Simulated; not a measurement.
**TaOs3: one candidate structure**

Aim: relax TaOs3 from this start, A15 type (Pm-3n, No. 223), and see where it ends.

Program: an electronic-structure code. Level of theory: DFT PBE, scalar-relativistic, plane waves, PAW. These are calculated values, not measurements.

### 1 The structure to begin with

Symmetry: Pm-3n, No. 223, cubic system. Conventional cell: a = 4.964 Å, b = 4.964 Å, c = 4.964 Å, α = 90.00°, β = 90.00°, γ = 90.00°. Ta (site symmetry m-3) has 12 Os at 2.77 Å as nearest neighbours. Os (site symmetry -4m2) has 2 Os at 2.48 Å and 4 Ta at 2.77 Å as nearest neighbours.

Coordinates:

```cif
data_structure
_symmetry_space_group_name_H-M 'P 1'
_symmetry_Int_Tables_number 1
_cell_length_a 4.9637
_cell_length_b 4.9637
_cell_length_c 4.9637
_cell_angle_alpha 90.000
_cell_angle_beta 90.000
_cell_angle_gamma 90.000
_cell_volume 122.30
loop_
_atom_site_label
_atom_site_type_symbol
_atom_site_fract_x
_atom_site_fract_y
_atom_site_fract_z
_atom_site_occupancy
Ta1 Ta 0.00000 0.00000 0.00000 1
Ta2 Ta 0.50000 0.50000 0.50000 1
Os1 Os 0.00000 0.50000 0.25000 1
Os2 Os 0.00000 0.50000 0.75000 1
Os3 Os 0.25000 0.00000 0.50000 1
Os4 Os 0.75000 0.00000 0.50000 1
Os5 Os 0.50000 0.75000 0.00000 1
Os6 Os 0.50000 0.25000 0.00000 1
```

### 2 Probe: one point at the start

File input.yaml:

```yaml
crystal:
  lattice:
    - [4.9636882252, 0.0, 0.0]
    - [0.0, 4.9636882252, 0.0]
    - [0.0, 0.0, 4.9636882252]
  atoms:
    - { symbol: Ta, position: [0.0, 0.0, 0.0] }
    - { symbol: Ta, position: [0.5, 0.5, 0.5] }
    - { symbol: Os, position: [0.0, 0.5, 0.25] }
    - { symbol: Os, position: [0.0, 0.5, 0.75] }
    - { symbol: Os, position: [0.25, 0.0, 0.5] }
    - { symbol: Os, position: [0.75, 0.0, 0.5] }
    - { symbol: Os, position: [0.5, 0.75, 0.0] }
    - { symbol: Os, position: [0.5, 0.25, 0.0] }
basis:
  ecutwfc: 420
kpoints:
  mp_grid: { grid: [4, 4, 4] }
hamiltonian:
  xc: pbe
scf:
  occupations: { method: gaussian, width: 0.1 }
  lower_state_search: "off"
output:
  forces: true
  stress: true
  eigenvalues: true
```

Run with:

```console
$ dft run input.yaml --threads 1 --pin off --max-ram 2560MiB --backend cpu --events-out ev --progress --plain --runs-dir out
```

Output (excerpt; [...] marks lines left out):

```text
Warning: RAYON_NUM_THREADS=1 ignored (pool sized by the plan → 1); use --threads N
[...]
Pseudopotentials: kind: paw
Pseudopotential: Ta, paw, valence charge 13, recommended cutoff 420 eV (normal), Ta.paw
Pseudopotential: Os, paw, valence charge 16, recommended cutoff 420 eV (normal), Os.paw
Functional definition: PBE
[...]
Crystal: 8 atoms, lattice volume = 122.296 Å³
Basis set: ecut = 420 eV, 2373 PW (Γ), exchange–correlation on 72×72×72 points (8 copies of the dense FFT grid, shifted against one another)
Bands: 74, of which v1, the nominal top of the filled ones, is band 61 counted from 1 (60 counted from 0)
Symmetry: 48 space group operations
Space group: Pm-3n (ITA 223), of the structure as read, at distance tolerance 5.0e-5 Å
[...]
Entropy (-TS):   -0.067447 eV (-8.431 meV/atom)
Fermi energy:    23.396653 eV
[...]
--- Forces (eV/Å), atoms counted from 1 ---
  atom   1  Ta     0.00000000     0.00000000     0.00000000
  atom   2  Ta    -0.00000000    -0.00000000    -0.00000000
  atom   3  Os    -0.00000000    -0.00000000     0.00000000
  atom   4  Os    -0.00000000     0.00000000     0.00000000
  atom   5  Os    -0.00000000     0.00000000     0.00000000
  atom   6  Os    -0.00000000    -0.00000000     0.00000000
  atom   7  Os    -0.00000000     0.00000000    -0.00000000
  atom   8  Os     0.00000000    -0.00000000     0.00000000
[...]
--- Stress (GPa, compression-positive) ---
        7.615925       0.000000       0.000000
        0.000000       7.615925       0.000000
        0.000000       0.000000       7.615925
  P = ⅓ Tr σ = 7.6159 GPa (76.159 kbar)
--- Band table (eV; the first three rows and the last of 10) ---
[...]
```

Run time: 2.5 s. Hardware: 1 thread of Intel Xeon 6975P-C (Granite Rapids), shared host; peak memory 0.43 GiB.

From the probe: pressure 7.6 GPa, largest force 0.00 eV/Å, gap on this mesh none (metal). With stress or forces this large, a rough relaxation on a coarse mesh goes ahead of the careful one.

(Part 1 of 3 ends here.)
